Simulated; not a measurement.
# BiH: from a guess to a relaxed structure, part 3 of 3

The task: take a trial cell of BiH to zero force and stress.

DFT PBE, scalar-relativistic, plane waves, PAW. The steps go on from the part before.

**5. Second relaxation, mesh chosen anew**

File input.yaml:

```yaml
crystal:
  lattice:
    - [3.4688113764, 0.0, 0.0]
    - [-1.7344056882, 3.0040787729, 0.0]
    - [0.0, 0.0, 8.8202948762]
  atoms:
    - { symbol: Bi, position: [0.3333333333, 0.6666666667, 0.6210519326] }
    - { symbol: Bi, position: [0.6666666667, 0.3333333333, 0.1210519326] }
    - { symbol: H, position: [0.3333333333, 0.6666666667, 0.4132770774] }
    - { symbol: H, position: [0.6666666667, 0.3333333333, 0.9132770774] }
basis:
  ecutwfc: 420
kpoints:
  mp_grid: { grid: [18, 18, 6] }
hamiltonian:
  xc: pbe
scf:
  occupations: { method: gaussian, width: 0.1 }
output:
  forces: true
  stress: true
  eigenvalues: true
relax:
  adjacent_minimum: "off"
  f_tol: 0.01
  max_steps: 80
  cell: { stress_tol: 0.05 }
```

Started as:

```
$ dft run input.yaml --threads 1 --pin off --max-ram 2560MiB --backend cpu --events-out ev --progress --plain --runs-dir out
```

Output:

```text
Warning: RAYON_NUM_THREADS=1 ignored (pool sized by the plan → 1); use --threads N
Engine: dft, x86_64-unknown-linux-gnu
Pseudopotentials: kind: paw
Pseudopotential: Bi, paw, valence charge 15, recommended cutoff 420 eV (normal), Bi.paw
Pseudopotential: H, paw, valence charge 1, recommended cutoff 420 eV (normal), H.paw
Functional definition: PBE
  parameter kappa = 0.804
  parameter beta = 0.06672455060314922
  exchange = pbe_x(kappa = kappa, mu = beta*pi^2/3)
  correlation = pbe_c(beta = beta)
Crystal: 4 atoms, lattice volume = 91.913 Å³
Basis set: ecut = 420 eV, 1799 PW (Γ), exchange–correlation on 48×48×120 points (8 copies of the dense FFT grid, shifted against one another)
Bands: 20, of which v1, the nominal top of the filled ones, is band 16 counted from 1 (15 counted from 0)
Symmetry: 12 space group operations
Space group: P63mc (ITA 186), of the structure as read, at distance tolerance 4.5e-5 Å
k-points: 148 of 1944 (time reversal used)
Non-local potential: Bi, projectors of the file, l = 0: 2, l = 1: 2, l = 2: 2, l = 3: 2
Non-local potential: H, projectors of the file, l = 0: 2, l = 1: 1
PAW form: soft (Blöchl's): semilocal exchange-correlation on the pseudo side does not see the compensation charge
PAW one-centre angular grid: Bi, 590 points (default); XC on 64 Gauss nodes
PAW one-centre angular grid: H, 110 points (default); XC on 64 Gauss nodes
Initial density: superposition of atomic densities (neutral atoms: chi_scale 0, normalization atom), corrected by the library's trained network
Initial wavefunctions: pseudopotential atomic-orbital guess
Functional: x = pbe(κ = 0.804, μ = 0.2195149727645171), c = pbe(β = 0.06672455060314922)
SCF iter   1: F=—  HF=-24823.613339 eV  |F-HF|=—  |Δ(HF+E_count)|=         —  Δρ=1.90e-3  dr2=3.68e-3  ethr=1.77e-3  ⟨swp⟩=5.9  Hψ=15182  notcnv=0
preconditioner: auto → LDOS  [metal: Δε(μ)=0.007 eV  Ē_g=8.339 eV  σ=0.100 eV  W_gap=0.04  n_scr=24 (ndim 8)  ℏωp=13.4 eV  f_vac=0.030  D(μ)=1.70/eV (n_scr^D=4)  β→1.0]
SCF iter   2: F=—  HF=-24823.613629 eV  |F-HF|=—  |Δ(HF+E_count)|=   2.91e-4  Δρ=6.41e-4  dr2=4.02e-4  ethr=1.15e-5  ⟨swp⟩=2.1  Hψ=6504  notcnv=0
SCF iter   3: F=—  HF=-24823.613637 eV  |F-HF|=—  |Δ(HF+E_count)|=   7.53e-6  Δρ=3.41e-4  dr2=1.29e-4  ethr=1.26e-6  ⟨swp⟩=2.0  Hψ=5281  notcnv=0
SCF iter   4: F=—  HF=-24823.613599 eV  |F-HF|=—  |Δ(HF+E_count)|=   3.82e-5  Δρ=1.01e-4  dr2=1.02e-5  ethr=4.03e-7  ⟨swp⟩=2.2  Hψ=5174  notcnv=0
SCF iter   5: F=—  HF=-24823.613623 eV  |F-HF|=—  |Δ(HF+E_count)|=   2.48e-5  Δρ=2.65e-5  dr2=8.19e-7  ethr=3.19e-8  ⟨swp⟩=2.0  Hψ=5199  notcnv=0
SCF iter   6: F=-24823.613623 eV  HF=-24823.613623 eV  |F-HF|=1.99e-9  |Δ(HF+E_count)|=   9.82e-8  Δρ=4.36e-6  dr2=1.64e-8  ethr=3.13e-10  ⟨swp⟩=5.3  Hψ=15805  notcnv=0
SCF 1 converged in 6 iterations: F = -24823.613623 eV  dr2 = 1.64e-8
relax step   1: F+E_penalty+E_count = -24823.61362332 eV  Δ(F+E_penalty+E_count) = +0.000e0 eV  max|allowed force component| = 5.101e-3 eV/Å  Δτ_max = 0.0000 Å  P = +0.159 GPa  Ω = 91.913 Å³  (6 SCF iters, dr2 threshold 1.00e-7 eV, accepted)
Crystal: 4 atoms, lattice volume = 93.237 Å³
Basis set: ecut = 420 eV, 1823 PW (Γ), exchange–correlation on 48×48×120 points (8 copies of the dense FFT grid, shifted against one another)
Initial density: handed on by an earlier stage of this run
Initial wavefunctions: those handed on with the density
iter 1 solved again at ethr=5.17e-7 eV; its pass at ethr=3.10e-3 eV (dr2=1.65e-4 eV) is discarded
SCF iter   1: F=—  HF=-24823.612073 eV  |F-HF|=—  |Δ(HF+E_count)|=         —  Δρ=3.45e-4  dr2=1.52e-4  ethr=5.17e-7  ⟨swp⟩=3.1  Hψ=20994  notcnv=0
preconditioner: auto → LDOS  [metal: Δε(μ)=0.003 eV  Ē_g=8.290 eV  σ=0.100 eV  W_gap=0.02  n_scr=24 (ndim 8)  ℏωp=13.3 eV  f_vac=0.029  D(μ)=1.66/eV (n_scr^D=4)  β→1.0]
SCF iter   2: F=—  HF=-24823.612127 eV  |F-HF|=—  |Δ(HF+E_count)|=   5.47e-5  Δρ=1.98e-4  dr2=5.51e-5  ethr=4.75e-7  ⟨swp⟩=2.0  Hψ=5321  notcnv=0
SCF iter   3: F=—  HF=-24823.612115 eV  |F-HF|=—  |Δ(HF+E_count)|=   1.28e-5  Δρ=8.27e-5  dr2=8.54e-6  ethr=1.72e-7  ⟨swp⟩=2.0  Hψ=5321  notcnv=0
SCF iter   4: F=—  HF=-24823.612114 eV  |F-HF|=—  |Δ(HF+E_count)|=   9.51e-7  Δρ=2.92e-5  dr2=9.26e-7  ethr=2.67e-8  ⟨swp⟩=2.1  Hψ=5090  notcnv=0
SCF iter   5: F=-24823.612114 eV  HF=-24823.612114 eV  |F-HF|=6.17e-9  |Δ(HF+E_count)|=   5.35e-8  Δρ=5.53e-6  dr2=4.01e-8  ethr=5.21e-10  ⟨swp⟩=4.0  Hψ=12294  notcnv=0
SCF 2 converged in 5 iterations: F = -24823.612114 eV  dr2 = 4.01e-8
relax step   2: F+E_penalty+E_count = -24823.61211366 eV  Δ(F+E_penalty+E_count) = +1.510e-3 eV  max|allowed force component| = 4.002e-3 eV/Å  Δτ_max = 0.0003 Å  P = -0.303 GPa  Ω = 93.237 Å³  energy of the carried Pulay correction = -5.355e-4 eV  (5 SCF iters, dr2 threshold 1.67e-7 eV, rejected (line search))
Crystal: 4 atoms, lattice volume = 92.384 Å³
iter 1 solved again at ethr=2.38e-7 eV; its pass at ethr=3.10e-3 eV (dr2=7.60e-5 eV) is discarded
SCF iter   1: F=—  HF=-24823.613770 eV  |F-HF|=—  |Δ(HF+E_count)|=         —  Δρ=2.20e-4  dr2=6.20e-5  ethr=2.38e-7  ⟨swp⟩=3.0  Hψ=20104  notcnv=0
preconditioner: auto → LDOS  [metal: Δε(μ)=0.009 eV  Ē_g=8.322 eV  σ=0.100 eV  W_gap=0.05  n_scr=24 (ndim 8)  ℏωp=13.4 eV  f_vac=0.026  D(μ)=1.69/eV (n_scr^D=4)  β→1.0]
SCF iter   2: F=—  HF=-24823.613806 eV  |F-HF|=—  |Δ(HF+E_count)|=   3.56e-5  Δρ=1.19e-4  dr2=1.99e-5  ethr=1.94e-7  ⟨swp⟩=2.0  Hψ=5288  notcnv=0
SCF iter   3: F=—  HF=-24823.613802 eV  |F-HF|=—  |Δ(HF+E_count)|=   4.10e-6  Δρ=5.64e-5  dr2=3.94e-6  ethr=6.21e-8  ⟨swp⟩=2.0  Hψ=5323  notcnv=0
SCF iter   4: F=—  HF=-24823.613802 eV  |F-HF|=—  |Δ(HF+E_count)|=   2.68e-7  Δρ=2.29e-5  dr2=6.12e-7  ethr=1.23e-8  ⟨swp⟩=2.5  Hψ=5399  notcnv=0
SCF iter   5: F=—  HF=-24823.613802 eV  |F-HF|=—  |Δ(HF+E_count)|=   5.92e-8  Δρ=5.17e-6  dr2=3.73e-8  ethr=1.91e-9  ⟨swp⟩=2.1  Hψ=3586  notcnv=0
SCF iter   6: F=—  HF=-24823.613802 eV  |F-HF|=—  |Δ(HF+E_count)|=   3.97e-9  Δρ=7.54e-7  dr2=3.90e-10  ethr=1.17e-10  ⟨swp⟩=2.0  Hψ=5081  notcnv=0
SCF iter   7: F=-24823.613802 eV  HF=-24823.613802 eV  |F-HF|=1.46e-11  |Δ(HF+E_count)|=  1.71e-10  Δρ=1.58e-7  dr2=1.59e-11  ethr=1.00e-12  ⟨swp⟩=5.8  Hψ=13103  notcnv=0
SCF 3 converged in 7 iterations: F = -24823.613802 eV  dr2 = 1.59e-11
relax step   3: F+E_penalty+E_count = -24823.61380178 eV  Δ(F+E_penalty+E_count) = -1.785e-4 eV  max|allowed force component| = 1.307e-3 eV/Å  Δτ_max = 0.0004 Å  P = +0.001 GPa  Ω = 92.384 Å³  energy of the carried Pulay correction = -1.913e-4 eV  (7 SCF iters, accepted)
Initial wavefunctions: pseudopotential atomic-orbital guess (no wavefunctions were taken with the density)
iter 1 solved again at ethr=7.08e-8 eV; its pass at ethr=3.10e-3 eV (dr2=2.27e-5 eV) is discarded
SCF iter   1: F=—  HF=-24823.613943 eV  |F-HF|=—  |Δ(HF+E_count)|=         —  Δρ=2.86e-5  dr2=2.61e-8  ethr=7.08e-8  ⟨swp⟩=3.5  Hψ=24600  notcnv=0
SCF iter   2: F=—  HF=-24823.613991 eV  |F-HF|=—  |Δ(HF+E_count)|=   4.81e-5  Δρ=1.26e-6  dr2=9.77e-10  ethr=8.16e-11  ⟨swp⟩=2.5  Hψ=5614  notcnv=0
SCF iter   3: F=—  HF=-24823.613991 eV  |F-HF|=—  |Δ(HF+E_count)|=  5.46e-11  Δρ=5.62e-7  dr2=3.14e-10  ethr=1.00e-12  ⟨swp⟩=7.6  Hψ=15999  notcnv=0
SCF iter   4: F=-24823.613991 eV  HF=-24823.613991 eV  |F-HF|=1.09e-11  |Δ(HF+E_count)|=  3.64e-11  Δρ=1.54e-7  dr2=1.97e-11  ethr=1.00e-12  ⟨swp⟩=3.7  Hψ=13510  notcnv=0
SCF 4 converged in 4 iterations: F = -24823.613991 eV  dr2 = 1.97e-11
relax step   4: F+E_penalty+E_count = -24823.61399077 eV  Δ(F+E_penalty+E_count) = -1.890e-4 eV  max|allowed force component| = 1.273e-3 eV/Å  Δτ_max = 0.0000 Å  P = +0.001 GPa  Ω = 92.384 Å³  stress off target by 1.23e-2 GPa  SCF on the basis re-selected at this cell (its energy is not comparable with the rows above)  (4 SCF iters)
basis re-selected at this cell: Δ(F+E_penalty+E_count) = -1.890e-4 eV, ΔP = +0.001 GPa vs the last step (what re-selecting the basis moved, of the pressure what is left beyond the Pulay correction that the steps carried, after the strain that the cell walked since its last selection, with what the two solves' SCF thresholds leave and, on support functions, any second-order correction that the steps lacked; it is no measure of the basis error at this ecutwfc). This SCF's stress stands 1.23e-2 GPa from its target on what of the cell is left free (relax.cell.stress_tol is 5.00e-2 GPa) and its largest allowed force component is 1.27e-3 eV/Å (relax.f_tol is 1.00e-2 eV/Å): within both
SCF converged after 4 iterations
Free energy (F): -24823.613991 eV
Harris-Foulkes:  -24823.613991 eV  (|F-HF|=1.09e-11)
Internal energy: -24823.605525 eV  (E = F + TS)
E sigma→0 (E₀):  -24823.609758 eV
Entropy (-TS):   -0.008465 eV (-2.116 meV/atom)
Fermi energy:    7.048754 eV
--- Per-component energies (eV) ---
  E_band       = -300.945348
  E_kinetic    = 628.891072
  E_local      = -3527.780736  (includes V_loc(G=0)·N_el)
  E_nonlocal   = 1122.250452
  E_hartree    = 1179.173756
  E_xc         = -318.858710
  E_vxc        = -309.398712  (∫ρ·V_xc dr)
  E_paw        = -21327.247846  (= ΣΔE_a)
  E_vpaw       = -573.251990  (= ΣTr[D̂ρ^β])
  E_aug_tail   = -0.003173  (compensation charges beyond the density's cutoff)
  E_ewald      = -2580.030338
  E_smearing   = -0.008465  (= −TS)
  E_closure    = 0.000000  (closes the sum)
  Σ components = -24823.613991   (vs F -24823.613991, Δ=0.00e0)
--- Forces (eV/Å), atoms counted from 1 ---
  atom   1  Bi    -0.00000000    -0.00000000     0.00127244
  atom   2  Bi     0.00000000     0.00000000     0.00127244
  atom   3  H     -0.00000000    -0.00000000    -0.00127277
  atom   4  H      0.00000000     0.00000000    -0.00127277
  max |Σ_I F_I| component: 6.56e-7 eV/Å
--- Stress (GPa, compression-positive) ---
       -0.003919      -0.000000       0.000000
       -0.000000      -0.003919       0.000000
        0.000000       0.000000       0.012289
  P = ⅓ Tr σ = 0.0015 GPa (0.015 kbar)
--- Band table (eV; the first three rows and the last of 148) ---
  k-point 0: bands = ["-15.9756", "-15.9686", "-15.9444", "-15.9444", "-15.9443", "-15.9443", "-15.8263", "-15.8263", "-15.8253", "-15.8253", "-5.6757", "-5.3165", "1.1107", "3.8214", "7.1793", "11.7194", "11.7194", "11.7670", "11.8994", "11.8994"]
  k-point 1: bands = ["-15.9751", "-15.9691", "-15.9443", "-15.9443", "-15.9443", "-15.9443", "-15.8263", "-15.8263", "-15.8254", "-15.8254", "-5.6543", "-5.3437", "1.2356", "3.4977", "7.6090", "11.5206", "11.7310", "11.7310", "11.8869", "11.8869"]
  k-point 2: bands = ["-15.9739", "-15.9704", "-15.9443", "-15.9443", "-15.9443", "-15.9443", "-15.8261", "-15.8261", "-15.8256", "-15.8256", "-5.5942", "-5.4154", "1.5957", "2.8307", "8.5833", "10.7907", "11.7630", "11.7630", "11.8530", "11.8530"]
  k-point 147: bands = ["-15.8790", "-15.8790", "-15.8729", "-15.8729", "-15.8720", "-15.8720", "-15.8710", "-15.8710", "-15.8704", "-15.8704", "-2.9749", "-2.9749", "3.6531", "3.6531", "4.5739", "4.5739", "5.0391", "5.0391", "10.4676", "10.4676"]
--- Relaxed structure (3 steps of the walk, 2 accepted, 1 SCFs on fresh bases) ---
  F+E_penalty+E_count = -24823.61399077 eV   max|allowed force component| = 1.273e-3 eV/Å   (the final SCF, on the basis selected at the relaxed cell)
  cell:  # Å, volume = 92.3843 Å³
    - [3.477595999088355, 0.0, 7.895170800664584e-34]
    - [-1.7387979995441776, 3.0116864793096414, 1.4413951435674334e-19]
    - [2.0075388080652547e-33, 4.232089489157028e-19, 8.820829404783979]
  atoms:
    - { symbol: Bi, position: [0.3333333333333333, 0.6666666666666666, 0.6210037653321641] }
    - { symbol: Bi, position: [0.6666666666666665, 0.3333333333333333, 0.12100376533216406] }
    - { symbol: H, position: [0.3333333333333333, 0.6666666666666666, 0.41332524466783577] }
    - { symbol: H, position: [0.6666666666666665, 0.3333333333333333, 0.9133252446678355] }
```

It took 75 s on 1 thread of Intel Xeon at 2.60GHz (Ice Lake), shared host; peak memory 0.54 GiB.

Relaxation path:

```csv
step,energy from step 1 (eV/cell),largest force component (eV/Å),pressure (GPa),volume (Å³)
1,0.0000,0.0051,0.16,91.91
2,0.0015,0.0040,-0.30,93.24
3,-0.0002,0.0013,0.00,92.38
4,-0.0004,0.0013,0.00,92.38
```

Step 1 is the start. Step 4 repeats the geometry before it on a plane-wave basis chosen anew for that cell, so its energy need not be comparable with the rows above. Step 2 was tried and not accepted.

|  | before | after | change |
| --- | --- | --- | --- |
| a (Å) | 3.469 | 3.478 | +0.3 % |
| b (Å) | 3.469 | 3.478 | +0.3 % |
| c (Å) | 8.820 | 8.821 | 0.0 % |
| volume (Å³/atom) | 22.98 | 23.10 | +0.5 % |
| shortest distance (Å) | 1.833 | 1.832 | 0.0 % |
| space group (0.01 Å) | P6_3mc | P6_3mc | same |

The run keeps the 12 symmetry operations of the start, so it could not have lowered the symmetry.

**6. Changed: lower_state_search off**

File input.yaml:

```yaml
crystal:
  lattice:
    - [3.4775959991, 0.0, 0.0]
    - [-1.7387979995, 3.0116864793, 0.0]
    - [0.0, 0.0, 8.8208294048]
  atoms:
    - { symbol: Bi, position: [0.3333333333, 0.6666666667, 0.6210037653] }
    - { symbol: Bi, position: [0.6666666667, 0.3333333333, 0.1210037653] }
    - { symbol: H, position: [0.3333333333, 0.6666666667, 0.4133252447] }
    - { symbol: H, position: [0.6666666667, 0.3333333333, 0.9133252447] }
basis:
  ecutwfc: 420
kpoints:
  mp_grid: { grid: [18, 18, 6] }
hamiltonian:
  xc: pbe
scf:
  occupations: { method: gaussian, width: 0.1 }
  lower_state_search: "off"
output:
  forces: true
  eigenvalues: true
  stress: true
```

Started as:

```
$ dft run input.yaml --threads 1 --pin off --max-ram 2560MiB --backend cpu --events-out ev --progress --plain --runs-dir out
```

Output, shortened:

```text
Warning: RAYON_NUM_THREADS=1 ignored (pool sized by the plan → 1); use --threads N
[...]
[... 4 set-up lines as earlier in the session ...]
[...]
Crystal: 4 atoms, lattice volume = 92.384 Å³
[...]
--- Stress (GPa, compression-positive) ---
       -0.003969       0.000000       0.000000
        0.000000      -0.003969       0.000000
        0.000000       0.000000       0.012393
  P = ⅓ Tr σ = 0.0015 GPa (0.015 kbar)
--- Band table (eV; the first three rows and the last of 148) ---
  k-point 0: bands = ["-15.9757", "-15.9687", "-15.9444", "-15.9444", "-15.9444", "-15.9444", "-15.8264", "-15.8264", "-15.8254", "-15.8254", "-5.6757", "-5.3165", "1.1108", "3.8214", "7.1793", "11.7194", "11.7194", "11.7670", "11.8994", "11.8994"]
[...]
```

It took 15 s on 1 thread of Intel Xeon at 2.60GHz (Ice Lake), shared host; peak memory 0.55 GiB.

| run | ending | energy change | pressure (GPa) | gap (eV) | force (eV/Å) | cycles | time |
| --- | --- | --- | --- | --- | --- | --- | --- |
| step 5 | converged | 0 | 0.0 | 0.00 | 0.00 | - | 75 s |
| variant | converged | 0.0 meV/atom | 0.0 | 0.00 | 0.00 | 6 | 15 s |

The changed input (search for lower states) leaves the energy the same to the digits printed.

**7. Outcome**

The summary covers parts 1 to 3. Changes of volume or cell count from the first structure of part 1.

| quantity | value |
| --- | --- |
| symmetry at the end (tolerance 0.05 Å) | space group P6_3mc (No. 186) |
| conventional cell | a = 3.478 Å, b = 3.478 Å, c = 8.821 Å, α = 90.00°, β = 90.00°, γ = 120.00° |
| volume | 23.10 Å³/atom |
| energy over the elements (uncorrected; H, N, O, F and Cl as molecules) | +0.31 eV/atom |
| gap on the mesh | none (metal) |

In words: The space group P6_3mc (No. 186) is kept, and the volume per atom grows by 13.8 % from the first guess. With a positive formation energy it can't be a ground state. No finished test with a distortion of lower symmetry is shown, so the end may be a saddle point. Spin-orbit coupling is left out for Bi.
